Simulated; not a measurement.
# HfC5: from a guess to a relaxed structure

Where does this trial cell of HfC5 go when cell and atoms are let free?

Program: an electronic-structure code. Level of theory: DFT PBE, scalar-relativistic, plane waves, PAW. These are calculated values, not measurements.

## (1) Starting point

It takes space group F-43m (No. 216, cubic). Conventional cell: a = 6.782 Å, b = 6.782 Å, c = 6.782 Å, α = 90.00°, β = 90.00°, γ = 90.00°. Hf (site symmetry -43m) is surrounded by 16 C at 2.81 to 2.94 Å. C (site symmetry -43m) is surrounded by 12 C at 2.81 Å and 4 Hf at 2.94 Å. C (site symmetry 3m) has 9 C at 2.40 to 2.81 Å and 3 Hf at 2.81 Å as nearest neighbours.

Structure file:

```xyz
6
Lattice="0.0000 3.3910 3.3910 3.3910 0.0000 3.3910 3.3910 3.3910 0.0000" Properties=species:S:1:pos:R:3 pbc="T T T"
Hf    0.0000    0.0000    0.0000
C     5.0864    5.0864    5.0864
C     4.2387    4.2387    2.5432
C     4.2387    2.5432    4.2387
C     2.5432    4.2387    4.2387
C     2.5432    2.5432    2.5432
```

A structure generator made this guess: species swapped into a database cell of CaAu5 (F-43m, No. 216), with Hf on the Ca sites and C on the Au sites. Lengths come from tabulated atomic sizes and are only a guess.

## (2) Probe: one point on a coarse mesh

Input file input.yaml:

```yaml
crystal:
  lattice:
    - [0.0, 3.39095415, 3.39095415]
    - [3.39095415, 0.0, 3.39095415]
    - [3.39095415, 3.39095415, 0.0]
  atoms:
    - { symbol: Hf, position: [0.0, 0.0, 0.0] }
    - { symbol: C, position: [0.75, 0.75, 0.75] }
    - { symbol: C, position: [0.375, 0.375, 0.875] }
    - { symbol: C, position: [0.375, 0.875, 0.375] }
    - { symbol: C, position: [0.875, 0.375, 0.375] }
    - { symbol: C, position: [0.375, 0.375, 0.375] }
basis:
  ecutwfc: 420
kpoints:
  mp_grid: { grid: [4, 4, 4] }
hamiltonian:
  xc: pbe
scf:
  occupations: { method: gaussian, width: 0.1 }
  lower_state_search: "off"
output:
  forces: true
  stress: true
  eigenvalues: true
```

On the command line:

```bash
$ dft run input.yaml --threads 1 --pin off --max-ram 2560MiB --backend cpu --events-out ev --progress --plain --runs-dir out
```

The program printed, cut to the lines that bear on the results:

```text
Warning: RAYON_NUM_THREADS=1 ignored (pool sized by the plan → 1); use --threads N
[...]
Pseudopotentials: kind: paw
Pseudopotential: Hf, paw, valence charge 26, recommended cutoff 420 eV (normal), Hf.paw
Pseudopotential: C, paw, valence charge 4, recommended cutoff 420 eV (normal), C.paw
Functional definition: PBE
[...]
Crystal: 6 atoms, lattice volume = 77.982 Å³
Basis set: ecut = 420 eV, 1471 PW (Γ), exchange–correlation on 72×72×72 points (8 copies of the dense FFT grid, shifted against one another)
Bands: 29, of which v1, the nominal top of the filled ones, is band 23 counted from 1 (22 counted from 0)
Symmetry: 24 space group operations
Space group: F-43m (ITA 216), of the structure as read, at distance tolerance 4.3e-5 Å
[...]
SCF converged after 7 iterations
Free energy (F): -16955.156246 eV
[...]
E sigma→0 (E₀):  -16955.139289 eV
Entropy (-TS):   -0.033915 eV (-5.652 meV/atom)
Fermi energy:    9.060491 eV
[...]
--- Forces (eV/Å), atoms counted from 1 ---
  atom   1  Hf    -0.00000000     0.00000000     0.00000000
  atom   2  C      0.00000000    -0.00000000     0.00000000
  atom   3  C     -0.07192143    -0.07192143     0.07192143
  atom   4  C     -0.07192143     0.07192143    -0.07192143
  atom   5  C      0.07192143    -0.07192143    -0.07192143
  atom   6  C      0.07192143     0.07192143     0.07192143
[...]
--- Stress (GPa, compression-positive) ---
      -34.185546      -0.000000       0.000000
       -0.000000     -34.185546       0.000000
        0.000000       0.000000     -34.185546
  P = ⅓ Tr σ = -34.1855 GPa (-341.855 kbar)
--- Band table (eV; the first three rows and the last of 8) ---
[...]
```

Run time: 2.2 s. Hardware: 1 thread of AMD EPYC 7R43 (Zen 3), shared host; peak memory 0.37 GiB.

From the probe: pressure -34.2 GPa, largest force 0.12 eV/Å, gap on this mesh none (metal). A guess like this is first relaxed loosely on the coarse mesh.

## (3) A loose first relaxation

Edit input.yaml of step 2 so:

```diff
@@ -25 +25,6 @@
   eigenvalues: true
+relax:
+  adjacent_minimum: "off"
+  f_tol: 0.04
+  max_steps: 70
+  cell: { stress_tol: 0.4 }
```

On the command line:

```bash
$ dft run input.yaml --threads 1 --pin off --max-ram 2560MiB --backend cpu --events-out ev --progress --plain --runs-dir out
```

The program printed:

```text
Warning: RAYON_NUM_THREADS=1 ignored (pool sized by the plan → 1); use --threads N
Engine: dft, x86_64-unknown-linux-gnu
Pseudopotentials: kind: paw
Pseudopotential: Hf, paw, valence charge 26, recommended cutoff 420 eV (normal), Hf.paw
Pseudopotential: C, paw, valence charge 4, recommended cutoff 420 eV (normal), C.paw
Functional definition: PBE
  parameter kappa = 0.804
  parameter beta = 0.06672455060314922
  exchange = pbe_x(kappa = kappa, mu = beta*pi^2/3)
  correlation = pbe_c(beta = beta)
Crystal: 6 atoms, lattice volume = 77.982 Å³
Basis set: ecut = 420 eV, 1471 PW (Γ), exchange–correlation on 72×72×72 points (8 copies of the dense FFT grid, shifted against one another)
Bands: 29, of which v1, the nominal top of the filled ones, is band 23 counted from 1 (22 counted from 0)
Symmetry: 24 space group operations
Space group: F-43m (ITA 216), of the structure as read, at distance tolerance 4.3e-5 Å
k-points: 8 of 64 (time reversal used)
Non-local potential: Hf, projectors of the file, l = 0: 3, l = 1: 2, l = 2: 2, l = 3: 3
Non-local potential: C, projectors of the file, l = 0: 2, l = 1: 2, l = 2: 1
PAW form: soft (Blöchl's): semilocal exchange-correlation on the pseudo side does not see the compensation charge
PAW one-centre angular grid: Hf, 590 points (default); XC on 64 Gauss nodes
PAW one-centre angular grid: C, 110 points (default); XC on 64 Gauss nodes
Initial density: superposition of atomic densities (neutral atoms: chi_scale 0, normalization atom), corrected by the library's trained network
Initial wavefunctions: pseudopotential atomic-orbital guess
Functional: x = pbe(κ = 0.804, μ = 0.2195149727645171), c = pbe(β = 0.06672455060314922)
SCF iter   1: F=—  HF=-16955.163027 eV  |F-HF|=—  |Δ(HF+E_count)|=         —  Δρ=6.59e-3  dr2=8.26e-2  ethr=1.77e-3  ⟨swp⟩=3.1  Hψ=746  notcnv=0
preconditioner: auto → Kerker (q_TF=auto, 2.499 Å⁻¹)  [metal: Δε(μ)=0.051 eV  Ē_g=9.592 eV  σ=0.100 eV  W_gap=0.26  n_scr=14 (ndim 8)  ℏωp=25.9 eV  f_vac=0.000  D(μ)=6.17/eV (n_scr^D=64)]
SCF iter   2: F=—  HF=-16955.158034 eV  |F-HF|=—  |Δ(HF+E_count)|=   4.99e-3  Δρ=3.21e-3  dr2=2.04e-2  ethr=1.80e-4  ⟨swp⟩=1.0  Hψ=296  notcnv=0
SCF iter   3: F=—  HF=-16955.156251 eV  |F-HF|=—  |Δ(HF+E_count)|=   1.78e-3  Δρ=5.40e-4  dr2=1.78e-4  ethr=4.44e-5  ⟨swp⟩=1.5  Hψ=237  notcnv=0
SCF iter   4: F=—  HF=-16955.156271 eV  |F-HF|=—  |Δ(HF+E_count)|=   1.96e-5  Δρ=1.76e-4  dr2=2.79e-5  ethr=3.87e-7  ⟨swp⟩=2.0  Hψ=412  notcnv=0
SCF iter   5: F=—  HF=-16955.156249 eV  |F-HF|=—  |Δ(HF+E_count)|=   2.18e-5  Δρ=9.50e-5  dr2=1.04e-5  ethr=6.06e-8  ⟨swp⟩=2.0  Hψ=413  notcnv=0
SCF iter   6: F=—  HF=-16955.156246 eV  |F-HF|=—  |Δ(HF+E_count)|=   3.09e-6  Δρ=4.05e-5  dr2=7.08e-7  ethr=2.26e-8  ⟨swp⟩=2.1  Hψ=388  notcnv=0
SCF iter   7: F=-16955.156246 eV  HF=-16955.156247 eV  |F-HF|=7.68e-8  |Δ(HF+E_count)|=   3.35e-7  Δρ=8.38e-6  dr2=9.87e-8  ethr=2.17e-10  ⟨swp⟩=6.2  Hψ=944  notcnv=0
SCF 1 converged in 7 iterations: F = -16955.156246 eV  dr2 = 9.87e-8
relax step   1: F+E_penalty+E_count = -16955.15624645 eV  Δ(F+E_penalty+E_count) = +0.000e0 eV  max|allowed force component| = 7.192e-2 eV/Å  Δτ_max = 0.0000 Å  P = -34.186 GPa  Ω = 77.982 Å³  (7 SCF iters, dr2 threshold 1.00e-7 eV, accepted)
Crystal: 6 atoms, lattice volume = 67.125 Å³
Basis set: ecut = 420 eV, 1363 PW (Γ), exchange–correlation on 72×72×72 points (8 copies of the dense FFT grid, shifted against one another)
Initial density: handed on by an earlier stage of this run
Initial wavefunctions: those handed on with the density
iter 1 solved again at ethr=4.21e-4 eV; its pass at ethr=3.10e-3 eV (dr2=1.94e-1 eV) is discarded
SCF iter   1: F=—  HF=-16957.463616 eV  |F-HF|=—  |Δ(HF+E_count)|=         —  Δρ=1.14e-2  dr2=1.91e-1  ethr=4.21e-4  ⟨swp⟩=1.0  Hψ=1264  notcnv=0
preconditioner: auto → Kerker (q_TF=auto, 2.562 Å⁻¹)  [metal: Δε(μ)=0.093 eV  Ē_g=10.049 eV  σ=0.100 eV  W_gap=0.47  n_scr=14 (ndim 8)  ℏωp=27.9 eV  f_vac=0.000  D(μ)=2.56/eV (n_scr^D=14)]
SCF iter   2: F=—  HF=-16957.434961 eV  |F-HF|=—  |Δ(HF+E_count)|=   2.87e-2  Δρ=6.03e-3  dr2=4.97e-2  ethr=4.16e-4  ⟨swp⟩=1.8  Hψ=251  notcnv=0
preconditioner: auto → none  [insulator: Δε(μ)=0.103 eV  Ē_g=9.972 eV  σ=0.100 eV  W_gap=0.51  n_scr=14 (ndim 8)  ℏωp=27.9 eV  f_vac=0.000  D(μ)=2.58/eV (n_scr^D=14)  ε∞_Penn≈8.8]
SCF iter   3: F=—  HF=-16957.425707 eV  |F-HF|=—  |Δ(HF+E_count)|=   9.25e-3  Δρ=1.44e-3  dr2=2.13e-3  ethr=1.08e-4  ⟨swp⟩=2.0  Hψ=378  notcnv=0
SCF iter   4: F=—  HF=-16957.423123 eV  |F-HF|=—  |Δ(HF+E_count)|=   2.58e-3  Δρ=4.30e-4  dr2=7.73e-5  ethr=4.62e-6  ⟨swp⟩=2.0  Hψ=418  notcnv=0
SCF iter   5: F=—  HF=-16957.423220 eV  |F-HF|=—  |Δ(HF+E_count)|=   9.69e-5  Δρ=1.28e-4  dr2=1.61e-5  ethr=1.68e-7  ⟨swp⟩=2.0  Hψ=418  notcnv=0
SCF iter   6: F=—  HF=-16957.423219 eV  |F-HF|=—  |Δ(HF+E_count)|=   7.94e-7  Δρ=8.25e-5  dr2=8.37e-6  ethr=3.50e-8  ⟨swp⟩=2.0  Hψ=419  notcnv=0
SCF iter   7: F=-16957.423217 eV  HF=-16957.423217 eV  |F-HF|=1.95e-7  |Δ(HF+E_count)|=   2.14e-6  Δρ=1.56e-5  dr2=2.48e-7  ethr=1.30e-9  ⟨swp⟩=3.5  Hψ=913  notcnv=0
SCF 2 converged in 7 iterations: F = -16957.423217 eV  dr2 = 2.48e-7
relax step   2: F+E_penalty+E_count = -16957.42321653 eV  Δ(F+E_penalty+E_count) = -2.267e0 eV  max|allowed force component| = 6.116e-1 eV/Å  Δτ_max = 0.0054 Å  P = -30.644 GPa  Ω = 67.125 Å³  energy of the carried Pulay correction = +2.198e-2 eV  (7 SCF iters, dr2 threshold 6.00e-7 eV, accepted)
Crystal: 6 atoms, lattice volume = 57.321 Å³
Basis set: ecut = 420 eV, 1139 PW (Γ), exchange–correlation on 72×72×72 points (8 copies of the dense FFT grid, shifted against one another)
iter 1 solved again at ethr=4.94e-4 eV; its pass at ethr=3.10e-3 eV (dr2=2.27e-1 eV) is discarded
SCF iter   1: F=—  HF=-16959.810134 eV  |F-HF|=—  |Δ(HF+E_count)|=         —  Δρ=2.05e-2  dr2=2.27e-1  ethr=4.94e-4  ⟨swp⟩=1.0  Hψ=1291  notcnv=0
preconditioner: auto → Kerker (q_TF=auto, 2.630 Å⁻¹)  [metal: Δε(μ)=0.146 eV  Ē_g=13.711 eV  σ=0.100 eV  W_gap=0.49  n_scr=14 (ndim 8)  ℏωp=32.5 eV  f_vac=0.000  D(μ)=2.79/eV (n_scr^D=26)]
SCF iter   2: F=—  HF=-16959.776573 eV  |F-HF|=—  |Δ(HF+E_count)|=   3.36e-2  Δρ=1.07e-2  dr2=6.34e-2  ethr=4.93e-4  ⟨swp⟩=1.0  Hψ=232  notcnv=0
preconditioner: auto → none  [insulator: Δε(μ)=0.161 eV  Ē_g=13.666 eV  σ=0.100 eV  W_gap=0.54  n_scr=14 (ndim 8)  ℏωp=32.5 eV  f_vac=0.000  D(μ)=2.97/eV (n_scr^D=26)  ε∞_Penn≈6.7]
SCF iter   3: F=—  HF=-16959.761879 eV  |F-HF|=—  |Δ(HF+E_count)|=   1.47e-2  Δρ=8.53e-4  dr2=3.15e-4  ethr=1.38e-4  ⟨swp⟩=2.0  Hψ=315  notcnv=0
SCF iter   4: F=—  HF=-16959.761489 eV  |F-HF|=—  |Δ(HF+E_count)|=   3.90e-4  Δρ=7.32e-4  dr2=2.39e-4  ethr=6.84e-7  ⟨swp⟩=2.1  Hψ=426  notcnv=0
SCF iter   5: F=—  HF=-16959.761401 eV  |F-HF|=—  |Δ(HF+E_count)|=   8.77e-5  Δρ=1.97e-4  dr2=2.24e-5  ethr=5.20e-7  ⟨swp⟩=2.0  Hψ=411  notcnv=0
SCF iter   6: F=—  HF=-16959.761401 eV  |F-HF|=—  |Δ(HF+E_count)|=   1.36e-7  Δρ=4.70e-5  dr2=9.85e-7  ethr=4.86e-8  ⟨swp⟩=2.0  Hψ=320  notcnv=0
SCF iter   7: F=-16959.761401 eV  HF=-16959.761401 eV  |F-HF|=2.29e-8  |Δ(HF+E_count)|=   6.71e-8  Δρ=1.11e-5  dr2=5.04e-8  ethr=1.30e-9  ⟨swp⟩=5.2  Hψ=951  notcnv=0
SCF 3 converged in 7 iterations: F = -16959.761401 eV  dr2 = 5.04e-8
relax step   3: F+E_penalty+E_count = -16959.76140126 eV  Δ(F+E_penalty+E_count) = -2.338e0 eV  max|allowed force component| = 1.944e0 eV/Å  Δτ_max = 0.0805 Å  P = -19.881 GPa  Ω = 57.321 Å³  energy of the carried Pulay correction = +4.487e-2 eV  (7 SCF iters, dr2 threshold 6.00e-7 eV, accepted)
[... 13 lines left out ...]
relax step   4: F+E_penalty+E_count = -16962.69437615 eV  Δ(F+E_penalty+E_count) = -2.933e0 eV  max|allowed force component| = 1.922e0 eV/Å  Δτ_max = 0.1811 Å  P = +11.114 GPa  Ω = 48.520 Å³  energy of the carried Pulay correction = +6.844e-2 eV  (7 SCF iters, dr2 threshold 6.00e-7 eV, accepted)
[... 11 lines left out ...]
relax step   5: F+E_penalty+E_count = -16961.30641464 eV  Δ(F+E_penalty+E_count) = +1.388e0 eV  max|allowed force component| = 5.559e0 eV/Å  Δτ_max = 0.1919 Å  P = +68.756 GPa  Ω = 45.597 Å³  energy of the carried Pulay correction = +7.700e-2 eV  (7 SCF iters, dr2 threshold 6.00e-7 eV, rejected (line search))
[... 12 lines left out ...]
relax step   6: F+E_penalty+E_count = -16963.49077235 eV  Δ(F+E_penalty+E_count) = -7.964e-1 eV  max|allowed force component| = 1.138e0 eV/Å  Δτ_max = 0.0759 Å  P = -2.238 GPa  Ω = 52.617 Å³  energy of the carried Pulay correction = +5.708e-2 eV  (8 SCF iters, accepted)
[... 11 lines left out ...]
relax step   7: F+E_penalty+E_count = -16963.66432133 eV  Δ(F+E_penalty+E_count) = -1.735e-1 eV  max|allowed force component| = 1.152e-1 eV/Å  Δτ_max = 0.0521 Å  P = +1.789 GPa  Ω = 53.284 Å³  energy of the carried Pulay correction = +5.529e-2 eV  (6 SCF iters, dr2 threshold 6.00e-7 eV, accepted)
[... 12 lines left out ...]
relax step   8: F+E_penalty+E_count = -16963.66616295 eV  Δ(F+E_penalty+E_count) = -1.842e-3 eV  max|allowed force component| = 1.581e-2 eV/Å  Δτ_max = 0.0029 Å  P = +0.288 GPa  Ω = 53.542 Å³  energy of the carried Pulay correction = +5.461e-2 eV  (6 SCF iters, dr2 threshold 6.00e-7 eV, accepted)
Basis set: ecut = 420 eV, 1037 PW (Γ), exchange–correlation on 60×60×60 points (8 copies of the dense FFT grid, shifted against one another)
Initial wavefunctions: pseudopotential atomic-orbital guess (no wavefunctions were taken with the density)
iter 1 solved again at ethr=1.90e-7 eV; its pass at ethr=3.10e-3 eV (dr2=8.76e-5 eV) is discarded
SCF iter   1: F=—  HF=-16963.650073 eV  |F-HF|=—  |Δ(HF+E_count)|=         —  Δρ=7.15e-4  dr2=3.79e-5  ethr=1.90e-7  ⟨swp⟩=3.1  Hψ=1427  notcnv=0
preconditioner: auto → none  [insulator: Δε(μ)=0.327 eV  Ē_g=15.034 eV  σ=0.100 eV  W_gap=0.98  n_scr=14 (ndim 8)  ℏωp=33.7 eV  f_vac=0.000  D(μ)=0.18/eV (n_scr^D=0)  ε∞_Penn≈6.0]
SCF iter   2: F=—  HF=-16963.650134 eV  |F-HF|=—  |Δ(HF+E_count)|=   6.07e-5  Δρ=3.71e-4  dr2=1.17e-5  ethr=8.23e-8  ⟨swp⟩=2.0  Hψ=415  notcnv=0
SCF iter   3: F=—  HF=-16963.650157 eV  |F-HF|=—  |Δ(HF+E_count)|=   2.35e-5  Δρ=1.72e-4  dr2=1.80e-6  ethr=2.55e-8  ⟨swp⟩=2.0  Hψ=402  notcnv=0
SCF iter   4: F=—  HF=-16963.650164 eV  |F-HF|=—  |Δ(HF+E_count)|=   6.80e-6  Δρ=1.95e-5  dr2=3.99e-8  ethr=3.91e-9  ⟨swp⟩=2.0  Hψ=384  notcnv=0
SCF iter   5: F=—  HF=-16963.650164 eV  |F-HF|=—  |Δ(HF+E_count)|=   8.26e-8  Δρ=3.78e-6  dr2=4.63e-9  ethr=8.68e-11  ⟨swp⟩=2.0  Hψ=376  notcnv=0
SCF iter   6: F=-16963.650164 eV  HF=-16963.650164 eV  |F-HF|=9.09e-11  |Δ(HF+E_count)|=   1.34e-9  Δρ=7.10e-7  dr2=6.74e-11  ethr=8.35e-12  ⟨swp⟩=4.1  Hψ=754  notcnv=0
SCF 9 converged in 6 iterations: F = -16963.650164 eV  dr2 = 6.74e-11
relax step   9: F+E_penalty+E_count = -16963.65016411 eV  Δ(F+E_penalty+E_count) = +1.600e-2 eV  max|allowed force component| = 1.731e-2 eV/Å  Δτ_max = 0.0000 Å  P = -0.157 GPa  Ω = 53.542 Å³  stress off target by 1.57e-1 GPa  SCF on the basis re-selected at this cell (its energy is not comparable with the rows above)  (6 SCF iters)
basis re-selected at this cell: Δ(F+E_penalty+E_count) = +1.600e-2 eV, ΔP = -0.445 GPa vs the last step (what re-selecting the basis moved, of the pressure what is left beyond the Pulay correction that the steps carried, after the strain that the cell walked since its last selection, with what the two solves' SCF thresholds leave and, on support functions, any second-order correction that the steps lacked; it is no measure of the basis error at this ecutwfc). The dense FFT grid was sized anew with the basis: this SCF ran on 30×30×30 points, the steps before it on 36×36×36, so part of this shift can come from that change (see relax.cell in the input reference). This SCF's stress stands 1.57e-1 GPa from its target on what of the cell is left free (relax.cell.stress_tol is 4.00e-1 GPa) and its largest allowed force component is 1.73e-2 eV/Å (relax.f_tol is 4.00e-2 eV/Å): within both
SCF converged after 6 iterations
Free energy (F): -16963.650164 eV
Harris-Foulkes:  -16963.650164 eV  (|F-HF|=9.09e-11)
Internal energy: -16963.649278 eV  (E = F + TS)
E sigma→0 (E₀):  -16963.649721 eV
Entropy (-TS):   -0.000886 eV (-0.148 meV/atom)
Fermi energy:    14.817041 eV
--- Per-component energies (eV) ---
  E_band       = 36.207033
  E_kinetic    = 848.431211
  E_local      = -6063.786311  (includes V_loc(G=0)·N_el)
  E_nonlocal   = -1106.529897
  E_hartree    = 2757.279945
  E_xc         = -536.105068
  E_vxc        = -558.680687  (∫ρ·V_xc dr)
  E_paw        = -7416.391978  (= ΣΔE_a)
  E_vpaw       = 1402.212679  (= ΣTr[D̂ρ^β])
  E_aug_tail   = 0.000026  (compensation charges beyond the density's cutoff)
  E_ewald      = -5446.547205
  E_smearing   = -0.000886  (= −TS)
  E_closure    = 0.000000  (closes the sum)
  Σ components = -16963.650164   (vs F -16963.650164, Δ=0.00e0)
--- Forces (eV/Å), atoms counted from 1 ---
  atom   1  Hf     0.00000000    -0.00000000    -0.00000000
  atom   2  C      0.00000000    -0.00000000    -0.00000000
  atom   3  C     -0.01730505    -0.01730505     0.01730505
  atom   4  C     -0.01730505     0.01730505    -0.01730505
  atom   5  C      0.01730505    -0.01730505    -0.01730505
  atom   6  C      0.01730505     0.01730505     0.01730505
  max |Σ_I F_I| component: 1.80e-16 eV/Å
--- Stress (GPa, compression-positive) ---
       -0.156728       0.000000       0.000000
        0.000000      -0.156728       0.000000
        0.000000       0.000000      -0.156728
  P = ⅓ Tr σ = -0.1567 GPa (-1.567 kbar)
--- Band table (eV; the first three rows and the last of 8) ---
  k-point 0: bands = ["-47.5199", "-16.1277", "-16.1277", "-16.1277", "-6.0106", "2.4767", "2.4767", "2.4767", "2.4921", "2.5219", "2.5219", "2.5219", "3.9668", "5.8621", "5.8621", "5.8621", "9.3662", "9.6444", "9.6444", "9.6444", "10.5617", "10.5617", "16.0031", "16.0031", "16.0031", "20.7614", "20.7614", "20.7614", "21.6779"]
  k-point 1: bands = ["-47.5194", "-16.1630", "-16.1315", "-16.1315", "-5.8232", "2.4154", "2.4909", "2.4909", "2.5063", "2.5165", "2.5165", "2.5222", "2.9704", "5.3479", "5.3479", "6.2691", "8.8349", "10.3658", "10.3658", "11.5197", "11.5197", "12.5264", "14.6505", "15.6153", "15.6153", "19.5449", "19.5449", "20.1073", "20.4925"]
  k-point 2: bands = ["-47.5189", "-16.1977", "-16.1352", "-16.1352", "-5.6251", "2.1341", "2.5064", "2.5064", "2.5127", "2.5127", "2.5165", "2.5226", "2.5234", "4.9510", "4.9510", "6.1225", "10.1151", "11.0921", "11.0921", "12.6824", "13.3625", "13.3625", "14.0099", "14.0099", "15.1619", "18.8274", "18.8274", "19.2251", "19.5833"]
  k-point 7: bands = ["-47.5186", "-16.1707", "-16.1669", "-16.1531", "-5.6276", "2.4987", "2.5007", "2.5025", "2.5099", "2.5108", "2.5130", "2.5203", "2.7717", "4.1911", "4.3038", "8.1420", "9.5742", "9.6621", "10.3369", "12.2420", "13.9237", "14.3334", "14.4962", "14.9771", "16.2196", "17.5783", "18.3854", "19.5625", "20.0670"]
--- Relaxed structure (8 steps of the walk, 7 accepted, 1 SCFs on fresh bases) ---
  F+E_penalty+E_count = -16963.65016411 eV   max|allowed force component| = 1.731e-2 eV/Å   (the final SCF, on the basis selected at the relaxed cell)
  cell:  # Å, volume = 53.5416 Å³
    - [-4.292146910031929e-34, 2.991487438986044, 2.991487438986044]
    - [2.991487438986044, -4.934193594940079e-33, 2.991487438986044]
    - [2.991487438986044, 2.991487438986044, -4.8259166858908986e-33]
  atoms:
    - { symbol: Hf, position: [2.2381356018625454e-19, -1.9184019444536205e-19, 1.1830145324130568e-18] }
    - { symbol: C, position: [0.7500000000000001, 0.7500000000000001, 0.7500000000000001] }
    - { symbol: C, position: [0.4083852675948347, 0.4083852675948347, 0.774844197215496] }
    - { symbol: C, position: [0.4083852675948347, 0.774844197215496, 0.4083852675948346] }
    - { symbol: C, position: [0.774844197215496, 0.4083852675948347, 0.4083852675948346] }
    - { symbol: C, position: [0.4083852675948347, 0.4083852675948347, 0.4083852675948347] }
```

Run time: 22 s. Hardware: 1 thread of AMD EPYC 7R43 (Zen 3), shared host; peak memory 0.42 GiB.

Relaxation path:

```
step  E - E(step 1) (eV/cell)  largest force component (eV/Å)  pressure (GPa)  volume (Å³)
   1                   0.0000                          0.0719          -34.19        77.98
   2                  -2.2670                          0.6116          -30.64        67.12
   3                  -4.6052                          1.9443          -19.88        57.32
   4                  -7.5381                          1.9220           11.11        48.52
   5                  -6.1502                          5.5592           68.76        45.60
   6                  -8.3345                          1.1379           -2.24        52.62
   7                  -8.5081                          0.1152            1.79        53.28
   8                  -8.5099                          0.0158            0.29        53.54
   9                  -8.4939                          0.0173           -0.16        53.54
```

Step 1 is the start. Step 9 repeats the geometry before it on a plane-wave basis chosen anew for that cell, so its energy need not be comparable with the rows above. Step 5 was tried and not accepted.

Lengths and angles in the start's conventional setting:

|  | before | after | change |
| --- | --- | --- | --- |
| a (Å) | 6.782 | 5.983 | -11.8 % |
| b (Å) | 6.782 | 5.983 | -11.8 % |
| c (Å) | 6.782 | 5.983 | -11.8 % |
| volume (Å³/atom) | 13.00 | 8.92 | -31.3 % |
| shortest distance (Å) | 2.398 | 1.550 | -35.3 % |
| space group (0.01 Å) | F-43m | F-43m | same |

Forces and stress were held to the start's 24 operations: a distortion of lower symmetry was not tested.

(Part 1 of 3 ends here.)
